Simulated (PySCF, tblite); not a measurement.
# C5H11GeOP: geometry, infrared bands and NMR shifts

What infrared bands and NMR shifts should C5H11GeOP (`CC(=O)[C@H]1[CH2][Ge@@H]([PH2])[CH2]1`) show?

Computed with tblite 0.8.0 and PySCF 2.14.0, with density-fitted response routines of our own, on a single molecule in the gas phase. Atoms count from 0, in the outputs and in this text.

**1. The molecule as given**

19 atoms, charge 0, multiplicity 1; geometry from: force field or distance geometry start.

Bonds of the start (Å): C0–C1 1.51, C1–O2 1.20, C1–C3 1.51, C3–C4 1.54, C4–Ge5 1.94, Ge5–P6 2.29, Ge5–C7 1.94, C7–C3 1.53, C0–H8 1.11, C0–H9 1.10, C0–H10 1.11, C3–H11 1.12, C4–H12 1.11, C4–H13 1.11, Ge5–H14 1.55, P6–H15 1.45, P6–H16 1.46, C7–H17 1.12, C7–H18 1.11.

**2. Optimising the geometry with GFN2-xTB**

The job: settings as JSON, then the geometry in Å.

```
{"job": {"kind": "relax", "xc": "GFN2-xTB", "basis": "xTB"}, "charge": 0, "multiplicity": 1}
C      2.917400     0.177300    -0.108300
C      1.427000     0.312100    -0.343200
O      1.037700     1.090900    -1.174300
C      0.446300    -0.512300     0.456400
C     -0.613700     0.331400     1.186200
Ge    -2.118100    -0.469100     0.250600
P     -3.034900     0.956000    -1.282700
C     -0.507500    -1.323000    -0.416100
H      3.140600    -0.568600     0.684000
H      3.397400    -0.141400    -1.044700
H      3.319500     1.160800     0.201100
H      0.955600    -1.191800     1.193000
H     -0.659400     0.121000     2.277900
H     -0.537100     1.420400     0.961500
H     -3.046500    -1.343600     1.124100
H     -1.783700     1.633400    -1.538000
H     -3.456400     1.915200    -0.269600
H     -0.505000    -2.414600    -0.167000
H     -0.389100    -1.144800    -1.503900
```

Launch:

```console
$ OMP_NUM_THREADS=1 python probes_run.py task.json out
```

One launch serves the whole session: the jobs run in the order shown.

The log of the run:

```text
step      E/eV     max force
  0    -673.98233    2.227
  1    -674.17878    0.855
  2    -674.25068    0.707
  3    -674.30959    0.751
  4    -674.36531    0.905
  5    -674.40944    0.483
  6    -674.42243    0.228
  7    -674.43188    0.271
  8    -674.44075    0.348
  9    -674.45156    0.333
 10    -674.46112    0.213
 11    -674.46681    0.169
 12    -674.46974    0.142
 13    -674.47227    0.131
 14    -674.47462    0.121
 15    -674.47663    0.127
 16    -674.47832    0.109
 17    -674.47978    0.089
 18    -674.48110    0.080
 19    -674.48233    0.089
 20    -674.48355    0.093
 21    -674.48489    0.095
 22    -674.48636    0.100
 23    -674.48801    0.087
 24    -674.48998    0.106
 25    -674.49236    0.128
 26    -674.49494    0.131
 27    -674.49751    0.121
 28    -674.50017    0.121
 29    -674.50327    0.129
 30    -674.50686    0.149
 31    -674.51045    0.141
 32    -674.51358    0.117
 33    -674.51643    0.131
 34    -674.51944    0.143
 35    -674.52236    0.116
 36    -674.52459    0.108
 37    -674.52627    0.116
 38    -674.52777    0.107
 39    -674.52951    0.125
 40    -674.53160    0.139
 41    -674.53430    0.157
 42    -674.53734    0.168
 43    -674.53993    0.132
 44    -674.54162    0.099
 45    -674.54492    0.138
 46    -674.54929    0.193
 47    -674.55619    0.292
 48    -674.56133    0.317
 49    -674.57085    0.196
 50    -674.57651    0.169
 51    -674.58301    0.157
 52    -674.58645    0.175
 53    -674.59254    0.162
 54    -674.59701    0.150
 55    -674.60199    0.144
 56    -674.60670    0.159
 57    -674.61122    0.157
 58    -674.61554    0.168
 59    -674.62029    0.159
 60    -674.62504    0.176
 61    -674.62872    0.135
 62    -674.63088    0.122
 63    -674.63184    0.067
 64    -674.63226    0.038
 65    -674.63247    0.030
 66    -674.63259    0.028
 67    -674.63274    0.034
 68    -674.63291    0.037
 69    -674.63306    0.026
 70    -674.63315    0.018
 71    -674.63320    0.017
 72    -674.63326    0.021
 73    -674.63333    0.027
 74    -674.63340    0.024
 75    -674.63348    0.022
 76    -674.63354    0.019
 77    -674.63360    0.015
 78    -674.63365    0.018
 79    -674.63371    0.018
 80    -674.63379    0.018
 81    -674.63387    0.018
 82    -674.63395    0.020
 83    -674.63403    0.020
 84    -674.63412    0.025
 85    -674.63427    0.031
 86    -674.63449    0.042
 87    -674.63479    0.044
 88    -674.63514    0.043
 89    -674.63547    0.038
 90    -674.63579    0.039
 91    -674.63611    0.041
 92    -674.63645    0.042
 93    -674.63681    0.044
 94    -674.63714    0.038
 95    -674.63739    0.030
 96    -674.63749    0.054
 97    -674.63770    0.032
 98    -674.63788    0.032
 99    -674.63830    0.045
100    -674.63865    0.042
101    -674.63896    0.050
102    -674.63935    0.055
103    -674.63988    0.057
104    -674.64076    0.090
105    -674.64082    0.180
106    -674.64305    0.130
107    -674.64428    0.107
108    -674.64693    0.110
109    -674.64800    0.122
110    -674.65220    0.171
111    -674.65388    0.132
112    -674.65617    0.201
113    -674.65808    0.129
114    -674.66007    0.137
115    -674.66217    0.182
116    -674.66459    0.143
117    -674.66713    0.133
118    -674.66902    0.132
119    -674.66931    0.264
120    -674.67166    0.090
121    -674.67242    0.082
122    -674.67436    0.077
123    -674.67519    0.096
124    -674.67658    0.085
125    -674.67727    0.080
126    -674.67789    0.066
127    -674.67872    0.069
128    -674.67929    0.093
129    -674.67980    0.050
130    -674.68014    0.048
131    -674.68047    0.043
132    -674.68079    0.048
133    -674.68124    0.045
134    -674.68162    0.041
135    -674.68189    0.031
136    -674.68207    0.026
137    -674.68223    0.029
138    -674.68240    0.039
139    -674.68255    0.041
140    -674.68270    0.030
141    -674.68281    0.023
142    -674.68290    0.023
143    -674.68301    0.026
144    -674.68318    0.030
145    -674.68334    0.026
146    -674.68347    0.022
147    -674.68356    0.018
148    -674.68361    0.015
149    -674.68364    0.013
150    -674.68366    0.010
151    -674.68368    0.008
```

Hardware: 1 thread of Arm Neoverse V1, shared host.

Along the way: (not every step is listed)

| step | energy from step 0 (eV) | largest force (eV/Å) |
| --- | --- | --- |
| 0 | 0.0000 | 2.2271 |
| 1 | -0.1964 | 0.8553 |
| 2 | -0.2683 | 0.7075 |
| 3 | -0.3273 | 0.7508 |
| 4 | -0.3830 | 0.9054 |
| 5 | -0.4271 | 0.4828 |
| 6 | -0.4401 | 0.2284 |
| 7 | -0.4495 | 0.2711 |
| 8 | -0.4584 | 0.3478 |
| 21 | -0.5026 | 0.0950 |
| 34 | -0.5371 | 0.1426 |
| 47 | -0.5739 | 0.2922 |
| 60 | -0.6427 | 0.1758 |
| 73 | -0.6510 | 0.0266 |
| 86 | -0.6522 | 0.0417 |
| 99 | -0.6560 | 0.0447 |
| 112 | -0.6738 | 0.2005 |
| 125 | -0.6949 | 0.0805 |
| 138 | -0.7001 | 0.0391 |
| 146 | -0.7011 | 0.0222 |
| 147 | -0.7012 | 0.0177 |
| 148 | -0.7013 | 0.0149 |
| 149 | -0.7013 | 0.0135 |
| 150 | -0.7013 | 0.0100 |
| 151 | -0.7013 | 0.0085 |

Close pairs (by a distance rule), those that changed most:

| bond | before (Å) | after (Å) | change (Å) |
| --- | --- | --- | --- |
| C4–Ge5 | 1.944 | 2.022 | +0.078 |
| Ge5–C7 | 1.941 | 2.015 | +0.074 |
| P6–H15 | 1.446 | 1.379 | -0.067 |
| P6–H16 | 1.457 | 1.393 | -0.064 |
| Ge5–P6 | 2.285 | 2.322 | +0.037 |
| C3–H11 | 1.124 | 1.093 | -0.031 |
| C7–H17 | 1.120 | 1.089 | -0.031 |
| C4–H13 | 1.115 | 1.088 | -0.027 |

The end geometry stands in the next job.

**3. Vibrational analysis with GFN2-xTB**

The job: settings as JSON, then the geometry in Å.

```
{"job": {"kind": "ir", "xc": "GFN2-xTB", "basis": "xTB"}, "charge": 0, "multiplicity": 1}
C      2.663794     0.287044    -0.391715
C      1.175178     0.383521    -0.219193
O      0.499930     1.215338    -0.781453
C      0.523821    -0.640427     0.661322
C     -0.543735     0.056465     1.515201
Ge    -1.865263    -0.190795     0.005419
P     -2.648865     1.309683    -1.583684
C     -0.348428    -1.482474    -0.294311
H      3.148121     0.468929     0.566677
H      2.926146    -0.719729    -0.711750
H      3.016125     1.011176    -1.121827
H      1.262844    -1.214585     1.226615
H     -0.815816    -0.553050     2.373864
H     -0.242580     1.041588     1.864154
H     -3.098594    -0.987522     0.501416
H     -1.672542     2.248178    -1.323486
H     -3.536335     1.868431    -0.666865
H     -0.558717    -2.459127     0.138752
H      0.105115    -1.633396    -1.272183
```

The log of the run:

```text
mode    cm-1     km/mol
  1     -22.5      6.28
  2      37.8      3.76
  3      83.7      1.54
  4     102.6     13.15
  5     133.7      1.78
  6     139.2      9.95
  7     234.6      3.59
  8     289.2      6.89
  9     294.4      3.12
 10     343.4      3.20
 11     443.9     15.19
 12     511.4     28.35
 13     540.2     76.30
 14     558.1     21.68
 15     581.3     16.82
 16     586.0     88.95
 17     694.1     25.75
 18     711.4     30.32
 19     718.2     39.69
 20     756.2     91.85
 21     780.0    106.00
 22     852.5     55.62
 23     959.3      1.74
 24     983.9     14.60
 25     993.9     18.05
 26    1004.5      4.64
 27    1067.0      5.66
 28    1106.6      6.84
 29    1110.3      8.61
 30    1121.5     23.69
 31    1162.8     91.47
 32    1167.2     40.18
 33    1225.4      3.69
 34    1314.8     50.73
 35    1365.9     45.80
 36    1444.6      4.06
 37    1451.1     13.05
 38    1455.3      9.36
 39    1457.9      1.18
 40    1689.8    585.02
 41    1742.5    223.53
 42    2249.6    106.77
 43    2398.7     84.40
 44    2931.2     82.46
 45    2979.6     36.93
 46    2990.3     36.92
 47    2995.1     51.53
 48    2999.7     38.63
 49    3015.0      8.90
 50    3025.6      5.44
 51    3050.4     13.56
```

Hardware: 1 thread of Arm Neoverse V1, shared host.

Which atoms move in the most intense modes:

| cm⁻¹ | km/mol | atoms |
| --- | --- | --- |
| 586 | 89.0 | H14 50 %, H15 16 % |
| 756 | 91.8 | H15 49 %, H14 20 % |
| 780 | 106.0 | C7 17 %, C4 16 %, H18 14 %, H13 14 % |
| 1163 | 91.5 | H11 22 %, C1 15 %, H18 11 % |
| 1690 | 585.0 | H14 98 % |
| 1742 | 223.5 | C1 62 %, O2 36 % |
| 2250 | 106.8 | H16 93 % |
| 2399 | 84.4 | H15 93 % |

**4. Shielding tensors: PBE0/pcSseg-1**

Settings changed since step 3:

```diff
@@ -1,2 +1,2 @@
-{"job": {"kind": "ir", "xc": "GFN2-xTB", "basis": "xTB"}, "charge": 0, "multiplicity": 1}
+{"job": {"kind": "nmr", "xc": "PBE0", "basis": "pcSseg-1"}, "charge": 0, "multiplicity": 1}
 C      2.663794     0.287044    -0.391715
```

With the program's defaults for keys left out, this is: GIAO PBE0/pcSseg-1 NMR shielding, non-relativistic, gas phase.

The log of the run:

```text
coarse grid: 72104 points
cycle   1  E = -2689.5615467544  dE =  3.080e-01  |g| = 1.162e+00  |ddm| = 3.997e+00
cycle   2  E = -2689.1836070144  dE =  3.779e-01  |g| = 1.791e+00  |ddm| = 2.312e+00
cycle   3  E = -2689.7085594450  dE = -5.250e-01  |g| = 3.979e-01  |ddm| = 1.883e+00
cycle   4  E = -2689.7357425220  dE = -2.718e-02  |g| = 9.316e-02  |ddm| = 3.394e-01
cycle   5  E = -2689.7370585159  dE = -1.316e-03  |g| = 2.527e-02  |ddm| = 9.906e-02
cycle   6  E = -2689.7372322969  dE = -1.738e-04  |g| = 6.613e-03  |ddm| = 3.074e-02
cycle   7  E = -2689.7372413709  dE = -9.074e-06  |g| = 1.763e-03  |ddm| = 7.578e-03
final grid: 151304 points
cycle   8  E = -2689.7372289168  dE =  5.909e-07  |g| = 2.643e-03  |ddm| = 5.836e-03
cycle   9  E = -2689.7372266195  dE =  2.297e-06  |g| = 4.452e-03  |ddm| = 7.171e-03
cycle  10  E = -2689.7372304073  dE = -3.788e-06  |g| = 5.751e-04  |ddm| = 4.129e-03
cycle  11  E = -2689.7372304830  dE = -7.573e-08  |g| = 8.816e-05  |ddm| = 6.018e-04
cycle  12  E = -2689.7372304845  dE = -1.480e-09  |g| = 1.081e-05  |ddm| = 9.278e-05
cycle  13  E = -2689.7372304845  dE = -1.637e-11  |g| = 6.879e-06  |ddm| = 1.596e-05
converged SCF energy = -2689.7372304845

GIAO shielding tensors (ppm)
atom      isotropic    diamagn.    paramagn.     s11        s22        s33       span
  0 C      154.943     251.815     -96.873    132.797    140.659    191.372     58.574
  1 C      -38.362     252.054    -290.417   -124.266    -92.585    101.765    226.030
  2 O     -274.715     405.637    -680.351   -786.476   -382.148    344.480   1130.956
  3 C      136.932     255.437    -118.505    130.058    135.636    145.102     15.044
  4 C      153.112     250.911     -97.799    131.491    155.444    172.401     40.911
  5 Ge    1345.677    2756.466   -1410.789   1174.286   1385.442   1477.302    303.016
  6 P      587.512     966.267    -378.754    509.901    618.871    633.766    123.865
  7 C      154.560     251.194     -96.634    127.725    157.442    178.512     50.787
  8 H       29.406      29.424      -0.018     26.111     28.534     33.573      7.463
  9 H       29.230      30.004      -0.773     25.952     29.083     32.655      6.703
 10 H       29.732      28.774       0.958     25.800     28.042     35.354      9.554
 11 H       28.537      35.255      -6.718     24.751     26.383     34.477      9.726
 12 H       29.663      32.181      -2.518     26.090     27.319     35.581      9.490
 13 H       30.199      31.889      -1.690     26.185     27.599     36.814     10.629
 14 H       25.958      29.619      -3.661     19.067     22.013     36.794     17.727
 15 H       28.832      29.877      -1.045     22.371     27.076     37.049     14.679
 16 H       30.081      28.963       1.118     24.554     27.102     38.587     14.033
 17 H       29.537      32.239      -2.702     25.594     27.372     35.645     10.051
 18 H       30.399      32.052      -1.654     26.118     28.346     36.733     10.615
```

Run time: 58 s. Hardware: 1 thread of Arm Neoverse V1, shared host; peak memory 1.1 GiB.

Shifts follow as δ = σ(reference) − σ, with reference shieldings (ppm) from runs at the same level and on the same kind of geometry: 1H TMS 31.72, 13C TMS 186.9, 17O H2O 336.1, 31P H3PO4 318.4, 73Ge GeMe4 1331. The references are single molecules in the gas phase, so shifts against H2O, NH3, PH3, H3PO4 or CFCl3 are not on the usual liquid scales and can be off by tens of ppm. Atoms listed in one row are averaged.

| atoms | environment | σ (ppm) | δ (ppm) |
| --- | --- | --- | --- |
| C1 | ketone carbonyl carbon | -38.4 | 225.3 |
| C3 | sp3 CH α to a carbonyl | 136.9 | 50.0 |
| C4, C7 | sp3 CH2 bonded to Ge | 153.8 | 33.1 |
| C0 | methyl carbon α to a carbonyl | 154.9 | 32.0 |
| H14 | hydrogen on a germanium bonded to 2 C, P, in a 4-membered ring | 25.96 | 5.76 |
| H11 | hydrogen on an sp3 CH α to a carbonyl | 28.54 | 3.18 |
| H8, H9, H10 | hydrogen on a methyl carbon α to a carbonyl | 29.46 | 2.26 |
| H15, H16 | hydrogen on a phosphorus bonded to Ge | 29.46 | 2.26 |
| H12, H17 | hydrogen on an sp3 CH2 bonded to Ge | 29.60 | 2.12 |
| H13, H18 | hydrogen on an sp3 CH2 bonded to Ge | 30.30 | 1.42 |
| O2 | ketone oxygen | -274.7 | 610.8 |
| Ge5 | germanium bonded to 2 C, P, H, in a 4-membered ring | 1346 | -15 |
| P6 | phosphorus bonded to Ge, 2 H | 587.5 | -269.1 |

The run also stored atomic charges by several schemes (e):

| atoms | Mulliken | IAO | Hirshfeld | ESP fit |
| --- | --- | --- | --- | --- |
| C0 | -0.23 | -0.47 | -0.12 | -0.46 |
| C1 | 0.24 | 0.40 | 0.18 | 0.56 |
| O2 | -0.39 | -0.43 | -0.20 | -0.48 |
| C3 | -0.38 | -0.16 | -0.05 | 0.37 |
| C4, C7 | -0.32 | -0.49 | -0.16 | -0.61 |
| Ge5 | 0.28 | 0.58 | 0.30 | 0.52 |
| P6 | -0.07 | -0.05 | -0.01 | -0.33 |

Mayer bond orders: C0–C1 1.04, C1–O2 1.95, C1–C3 0.87, C3–C4 0.97, C4–Ge5 0.89, Ge5–P6 1.03, Ge5–C7 0.91, C7–C3 0.95.

Ring of atoms C3, C4, Ge5, C7: NICS(0) -0.2, NICS(1) -0.1, NICS(1)zz 2.6 ppm (means of both faces).

**5. Outcome**

| quantity | value |
| --- | --- |
| strongest single infrared mode (GFN2-xTB) | 1690 cm⁻¹, 585 km/mol |
| zero-point energy (GFN2-xTB) | 88.4 kcal/mol |
| 13C shifts against TMS (PBE0/pcSseg-1, means over atoms taken as alike) | 225.3, 50.0, 33.1, 32.0 ppm |
| 1H shifts against TMS (PBE0/pcSseg-1, means over atoms taken as alike) | 5.76, 3.18, 2.26, 2.26, 2.12, 1.42 ppm |
| 17O shifts against H2O (PBE0/pcSseg-1) | 610.8 ppm |
| 73Ge shifts against GeMe4 (PBE0/pcSseg-1) | -15 ppm |
| 31P shifts against H3PO4 (PBE0/pcSseg-1) | -269.1 ppm |

In words: Relaxing lowered the energy by 0.701 eV in 151 steps; the close pair that moved most is C4–Ge5, from 1.944 to 2.022 Å. The lowest mode is imaginary (22i cm⁻¹), so the xTB geometry is not a minimum. The strongest single mode, at 1690 cm⁻¹, moves mainly H14. GFN2-xTB is a fitted tight-binding method: band positions and strengths are rough. Its intensities can rank the bands wrongly. The most deshielded carbon is C1 (ketone carbonyl carbon), at 225.3 ppm: low-lying n→π* states of the double bond to the heteroatom give a large paramagnetic term (-290 ppm). At PBE0/pcSseg-1: The largest span, 1131 ppm, is at O2, where the paramagnetic term is -680 ppm. Spin-orbit coupling is left out, which matters for shieldings and couplings at and beside the heavy atoms.
